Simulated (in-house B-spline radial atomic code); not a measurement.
# Cn⁺: excited configurations, part 2 of 2

Wanted: excitation energies of Cn⁺ as differences of total energies (ΔSCF).

Calculated with an in-house B-spline radial atomic code; scalar-relativistic (X2C) HSE06, spin-polarised. Wanted: excitation energies of Cn⁺ as differences of total energies (ΔSCF). Earlier steps stand in the parts before.

### 5 Run with [Xe] 4f14 5d10 5f14 6s2 6p5 6d10 7s1 7f1

The run's settings:

```ini
Z = 112
electrons = 111.0
configuration = [Xe] 4f14 5d10 5f14 6s2 6p5 6d10 7s1 7f1
hamiltonian = x2c
method = hse06
spin_polarised = True
nucleus = fermi
rms_radius = 6.071585889341805
mass_number = 285
atomic_mass = 285.177227
speed_of_light = 137.035999084
exact_exchange = averaged over the configuration
```

Result record:

```text
{
  "status": "converged",
  "scf [iteration, energy, orbital gradient]": [
    [1, -47013.7701525, 3.25],
    [2, -47020.4648873, 0.358],
    [3, -47021.0961465, 0.124],
    [4, -47021.1431024, 0.0513],
    [5, -47021.147916, 0.0107],
    [6, -47021.1484959, 0.00197],
    [7, -47021.1485285, 0.000303],
    [8, -47021.1485306, 7.88e-05],
    [9, -47021.148531, 1.2e-05],
    [10, -47021.1485309, 5.05e-06],
    [11, -47021.1485309, 1.72e-06],
    [12, -47021.1485309, 1.38e-07]
  ],
  "energy [hartree]": {"total": -47021.1485309, "kinetic": 67107.7385925, "nuclear": -130221.723174, "coulomb": 16809.2767024, "exact_exchange": -173.686340586, "xc": -542.75431137},
  "orbitals [hartree, bohr; first row names the columns]": [
    ["name", "occ", "eps", "<r>"],
    ["1s up", 1.0, -7028.7791, 0.0087504],
    ["1s down", 1.0, -7028.7722, 0.0087504],
    ["2s up", 1.0, -1431.7467, 0.03991],
    ["2s down", 1.0, -1431.7428, 0.039911],
    ["2p up", 3.0, -1095.2093, 0.040305],
    ["2p down", 3.0, -1095.2046, 0.040305],
    ["3s up", 1.0, -385.13726, 0.10665],
    ["3s down", 1.0, -385.13298, 0.10665],
    ["3p up", 3.0, -294.96075, 0.11532],
    ["3p down", 3.0, -294.95662, 0.11532],
    ["3d up", 5.0, -232.64512, 0.10815],
    ["3d down", 5.0, -232.64226, 0.10815],
    ["4s up", 1.0, -110.88365, 0.22919],
    ["4s down", 1.0, -110.87685, 0.2292],
    ["4p up", 3.0, -81.477124, 0.25501],
    ["4p down", 3.0, -81.47083, 0.25501],
    ["4d up", 5.0, -58.061025, 0.26603],
    ["4d down", 5.0, -58.056016, 0.26603],
    ["5s up", 1.0, -29.36394, 0.4547],
    ["5s down", 1.0, -29.349964, 0.45478],
    ["5p up", 3.0, -19.5242, 0.5211],
    ["5p down", 3.0, -19.512465, 0.52119],
    ["4f up", 7.0, -37.486056, 0.25293],
    ["4f down", 7.0, -37.482043, 0.25292],
    ["5d up", 5.0, -11.063896, 0.593],
    ["5d down", 5.0, -11.052547, 0.59256],
    ["5f up", 7.0, -3.6008244, 0.70913],
    ["5f down", 7.0, -3.5836186, 0.70766],
    ["6s up", 1.0, -5.923228, 0.93142],
    ["6s down", 1.0, -5.8528051, 0.93036],
    ["6p up", 3.0, -3.2161717, 1.1499],
    ["6p down", 2.0, -3.1633412, 1.1486],
    ["6d up", 5.0, -1.0520631, 1.6159],
    ["6d down", 5.0, -1.001607, 1.6228],
    ["7s up", 1.0, -0.97170997, 2.2187],
    ["7f up", 1.0, -0.070439209, 13.685]
  ],
  "sum_r [bohr^k]": {"-1": 1265.301, "1": 70.10319, "2": 278.6209},
  "energy_minus_base [hartree]": 2.84518293
}
```

Wall time 4.5 s (1 thread, shared host).

### 6 Configuration [Xe] 4f14 5d10 5f14 6s2 6p5 6d10 7s1 7p1

Settings: those of step 5 with these lines changed.

```diff
@@ -2,3 +2,3 @@
 electrons = 111.0
-configuration = [Xe] 4f14 5d10 5f14 6s2 6p5 6d10 7s1 7f1
+configuration = [Xe] 4f14 5d10 5f14 6s2 6p5 6d10 7s1 7p1
 hamiltonian = x2c
```

Result record:

```text
{
  "status": "converged",
  "scf [iteration, energy, orbital gradient]": [
    [1, -47014.1664513, 3.25],
    [2, -47020.8077825, 0.358],
    [3, -47021.4653154, 0.124],
    [4, -47021.5120999, 0.0513],
    [5, -47021.5165122, 0.0107],
    [6, -47021.517079, 0.00213],
    [7, -47021.5171277, 0.000414],
    [8, -47021.517131, 0.000104],
    [9, -47021.5171314, 8.22e-06],
    [10, -47021.5171314, 2.23e-07]
  ],
  "energy [hartree]": {"total": -47021.5171314, "kinetic": 67108.1576809, "nuclear": -130245.143732, "coulomb": 16832.0650536, "exact_exchange": -173.702194333, "xc": -542.893939106},
  "orbitals [hartree, bohr; first row names the columns]": [
    ["name", "occ", "eps", "<r>"],
    ["1s up", 1.0, -7028.5699, 0.0087504],
    ["1s down", 1.0, -7028.5628, 0.0087504],
    ["2s up", 1.0, -1431.5393, 0.039911],
    ["2s down", 1.0, -1431.5354, 0.039911],
    ["2p up", 3.0, -1095.002, 0.040305],
    ["2p down", 3.0, -1094.9971, 0.040305],
    ["3s up", 1.0, -384.93049, 0.10665],
    ["3s down", 1.0, -384.92604, 0.10665],
    ["3p up", 3.0, -294.75404, 0.11532],
    ["3p down", 3.0, -294.74967, 0.11532],
    ["3d up", 5.0, -232.43839, 0.10815],
    ["3d down", 5.0, -232.43543, 0.10815],
    ["4s up", 1.0, -110.67704, 0.22919],
    ["4s down", 1.0, -110.66997, 0.2292],
    ["4p up", 3.0, -81.270585, 0.25501],
    ["4p down", 3.0, -81.263962, 0.25501],
    ["4d up", 5.0, -57.854375, 0.26604],
    ["4d down", 5.0, -57.849175, 0.26603],
    ["5s up", 1.0, -29.157715, 0.4547],
    ["5s down", 1.0, -29.1432, 0.45478],
    ["5p up", 3.0, -19.318017, 0.5211],
    ["5p down", 3.0, -19.30577, 0.5212],
    ["4f up", 7.0, -37.279406, 0.25293],
    ["4f down", 7.0, -37.275231, 0.25292],
    ["5d up", 5.0, -10.857719, 0.59303],
    ["5d down", 5.0, -10.845938, 0.59257],
    ["5f up", 7.0, -3.3950183, 0.70916],
    ["5f down", 7.0, -3.3771899, 0.70768],
    ["6s up", 1.0, -5.7189326, 0.93128],
    ["6s down", 1.0, -5.6465602, 0.93035],
    ["6p up", 3.0, -3.0109444, 1.15],
    ["6p down", 2.0, -2.9568575, 1.1486],
    ["6d up", 5.0, -0.8520019, 1.6356],
    ["6d down", 5.0, -0.79688671, 1.6335],
    ["7s up", 1.0, -0.79706238, 2.2755],
    ["7p up", 1.0, -0.36261414, 3.2729]
  ],
  "sum_r [bohr^k]": {"-1": 1265.51, "1": 59.90036, "2": 75.05851},
  "energy_minus_base [hartree]": 2.47658247
}
```

It took 3.8 s on 1 thread, shared host.

### 7 Configuration [Xe] 4f14 5d10 5f14 6s2 6p5 6d10 7s1 8s1

Settings: those of step 6 with these lines changed.

```diff
@@ -2,3 +2,3 @@
 electrons = 111.0
-configuration = [Xe] 4f14 5d10 5f14 6s2 6p5 6d10 7s1 7p1
+configuration = [Xe] 4f14 5d10 5f14 6s2 6p5 6d10 7s1 8s1
 hamiltonian = x2c
```

Result record:

```text
{
  "status": "converged",
  "scf [iteration, energy, orbital gradient]": [
    [1, -47013.9931458, 3.25],
    [2, -47020.648895, 0.358],
    [3, -47021.2878804, 0.124],
    [4, -47021.3343764, 0.0513],
    [5, -47021.3389617, 0.0107],
    [6, -47021.3395475, 0.00198],
    [7, -47021.3395836, 0.000328],
    [8, -47021.3395854, 8.55e-05],
    [9, -47021.3395857, 2.41e-05],
    [10, -47021.3395857, 2.86e-06],
    [11, -47021.3395857, 3.92e-07]
  ],
  "energy [hartree]": {"total": -47021.3395857, "kinetic": 67108.093557, "nuclear": -130233.265889, "coulomb": 16820.3382864, "exact_exchange": -173.697398241, "xc": -542.808141772},
  "orbitals [hartree, bohr; first row names the columns]": [
    ["name", "occ", "eps", "<r>"],
    ["1s up", 1.0, -7028.6776, 0.0087504],
    ["1s down", 1.0, -7028.6704, 0.0087504],
    ["2s up", 1.0, -1431.646, 0.03991],
    ["2s down", 1.0, -1431.642, 0.039911],
    ["2p up", 3.0, -1095.1086, 0.040305],
    ["2p down", 3.0, -1095.1039, 0.040305],
    ["3s up", 1.0, -385.03683, 0.10665],
    ["3s down", 1.0, -385.03241, 0.10665],
    ["3p up", 3.0, -294.86026, 0.11532],
    ["3p down", 3.0, -294.85606, 0.11532],
    ["3d up", 5.0, -232.54464, 0.10815],
    ["3d down", 5.0, -232.54173, 0.10815],
    ["4s up", 1.0, -110.78332, 0.22919],
    ["4s down", 1.0, -110.77632, 0.2292],
    ["4p up", 3.0, -81.376735, 0.25501],
    ["4p down", 3.0, -81.370315, 0.25501],
    ["4d up", 5.0, -57.960634, 0.26603],
    ["4d down", 5.0, -57.955509, 0.26603],
    ["5s up", 1.0, -29.263852, 0.4547],
    ["5s down", 1.0, -29.249552, 0.45478],
    ["5p up", 3.0, -19.424047, 0.5211],
    ["5p down", 3.0, -19.412104, 0.52119],
    ["4f up", 7.0, -37.385652, 0.25293],
    ["4f down", 7.0, -37.381549, 0.25292],
    ["5d up", 5.0, -10.963835, 0.59301],
    ["5d down", 5.0, -10.952253, 0.59257],
    ["5f up", 7.0, -3.5009225, 0.70917],
    ["5f down", 7.0, -3.4834634, 0.70769],
    ["6s up", 1.0, -5.8240751, 0.93141],
    ["6s down", 1.0, -5.7528458, 0.93039],
    ["6p up", 3.0, -3.1172387, 1.1503],
    ["6p down", 2.0, -3.0636238, 1.1488],
    ["6d up", 5.0, -0.95472206, 1.6178],
    ["6d down", 5.0, -0.90323932, 1.6259],
    ["7s up", 1.0, -0.87820376, 2.2207],
    ["8s up", 1.0, -0.230315, 5.615]
  ],
  "sum_r [bohr^k]": {"-1": 1265.405, "1": 62.06254, "2": 96.81239},
  "energy_minus_base [hartree]": 2.65412813
}
```

It took 3.9 s on 1 thread, shared host.

### 8 Configuration [Xe] 4f14 5d10 5f14 6s2 6p5 6d10 6f1 7s1

Settings: those of step 7 with these lines changed.

```diff
@@ -2,3 +2,3 @@
 electrons = 111.0
-configuration = [Xe] 4f14 5d10 5f14 6s2 6p5 6d10 7s1 8s1
+configuration = [Xe] 4f14 5d10 5f14 6s2 6p5 6d10 6f1 7s1
 hamiltonian = x2c
```

Result record:

```text
{
  "status": "converged",
  "scf [iteration, energy, orbital gradient]": [
    [1, -47013.8148779, 3.25],
    [2, -47020.4816219, 0.357],
    [3, -47021.1396383, 0.124],
    [4, -47021.1856891, 0.0513],
    [5, -47021.1902705, 0.0106],
    [6, -47021.1908432, 0.00194],
    [7, -47021.1908776, 0.000314],
    [8, -47021.1908791, 8.03e-05],
    [9, -47021.1908794, 6.71e-06],
    [10, -47021.1908794, 6.35e-07]
  ],
  "energy [hartree]": {"total": -47021.1908794, "kinetic": 67107.7821202, "nuclear": -130226.530234, "coulomb": 16814.0133541, "exact_exchange": -173.686289686, "xc": -542.769830188},
  "orbitals [hartree, bohr; first row names the columns]": [
    ["name", "occ", "eps", "<r>"],
    ["1s up", 1.0, -7028.7362, 0.0087504],
    ["1s down", 1.0, -7028.7293, 0.0087504],
    ["2s up", 1.0, -1431.7038, 0.03991],
    ["2s down", 1.0, -1431.6999, 0.039911],
    ["2p up", 3.0, -1095.1664, 0.040305],
    ["2p down", 3.0, -1095.1617, 0.040305],
    ["3s up", 1.0, -385.09438, 0.10665],
    ["3s down", 1.0, -385.0901, 0.10665],
    ["3p up", 3.0, -294.91787, 0.11532],
    ["3p down", 3.0, -294.91374, 0.11532],
    ["3d up", 5.0, -232.60224, 0.10815],
    ["3d down", 5.0, -232.59938, 0.10815],
    ["4s up", 1.0, -110.84078, 0.22919],
    ["4s down", 1.0, -110.83397, 0.2292],
    ["4p up", 3.0, -81.434248, 0.25501],
    ["4p down", 3.0, -81.427953, 0.25501],
    ["4d up", 5.0, -58.018149, 0.26603],
    ["4d down", 5.0, -58.013139, 0.26603],
    ["5s up", 1.0, -29.321065, 0.4547],
    ["5s down", 1.0, -29.30709, 0.45478],
    ["5p up", 3.0, -19.481323, 0.5211],
    ["5p down", 3.0, -19.46959, 0.52119],
    ["4f up", 7.0, -37.44318, 0.25293],
    ["4f down", 7.0, -37.439167, 0.25292],
    ["5d up", 5.0, -11.021018, 0.593],
    ["5d down", 5.0, -11.009672, 0.59256],
    ["5f up", 7.0, -3.5579491, 0.70913],
    ["5f down", 7.0, -3.540745, 0.70766],
    ["6s up", 1.0, -5.880374, 0.93142],
    ["6s down", 1.0, -5.809938, 0.93036],
    ["6p up", 3.0, -3.1733273, 1.1499],
    ["6p down", 2.0, -3.1204959, 1.1486],
    ["6d up", 5.0, -1.009139, 1.6156],
    ["6d down", 5.0, -0.95875162, 1.6228],
    ["6f up", 1.0, -0.097132152, 8.09],
    ["7s up", 1.0, -0.92856367, 2.2176]
  ],
  "sum_r [bohr^k]": {"-1": 1265.344, "1": 64.50568, "2": 135.4666},
  "energy_minus_base [hartree]": 2.80283449
}
```

Run time: 3.8 s. Hardware: 1 thread, shared host.

### 9 Energies above the reference

This closing draws on all 2 parts.

| net move | configuration | 2|M_S|+1 | energy above the reference (eV) | largest <r> (bohr) |
| --- | --- | --- | --- | --- |
| 7s → 8s | [Rn] 5f14 6d10 8s1 | 2 | 14.505 | 5.76 |
| 6p → 7p | [Xe] 4f14 5d10 5f14 6s2 6p5 6d10 7s1 7p1 | 4 | 67.391 | 3.27 |
| 5f → 7s | [Rn] 5f13 6d10 7s2 | 2 | 67.720 | 2.30 |
| 6p → 8s | [Xe] 4f14 5d10 5f14 6s2 6p5 6d10 7s1 8s1 | 4 | 72.223 | 5.61 |
| 6p → 6f | [Xe] 4f14 5d10 5f14 6s2 6p5 6d10 6f1 7s1 | 4 | 76.269 | 8.09 |
| 6p → 7f | [Xe] 4f14 5d10 5f14 6s2 6p5 6d10 7s1 7f1 | 4 | 77.421 | 13.7 |

What this shows: The energies run from 14.505 eV (7s → 8s) to 77.421 eV (6p → 7f). 5 of them lie more than 60 % above minus the reference's highest level (18.009 eV), in the range where a state can decay by emitting an electron. The reference has 2|M_S|+1 = 2; 4 of the configurations differ from it in spin. These are spherical averages at the typed spins, not spectroscopic levels.
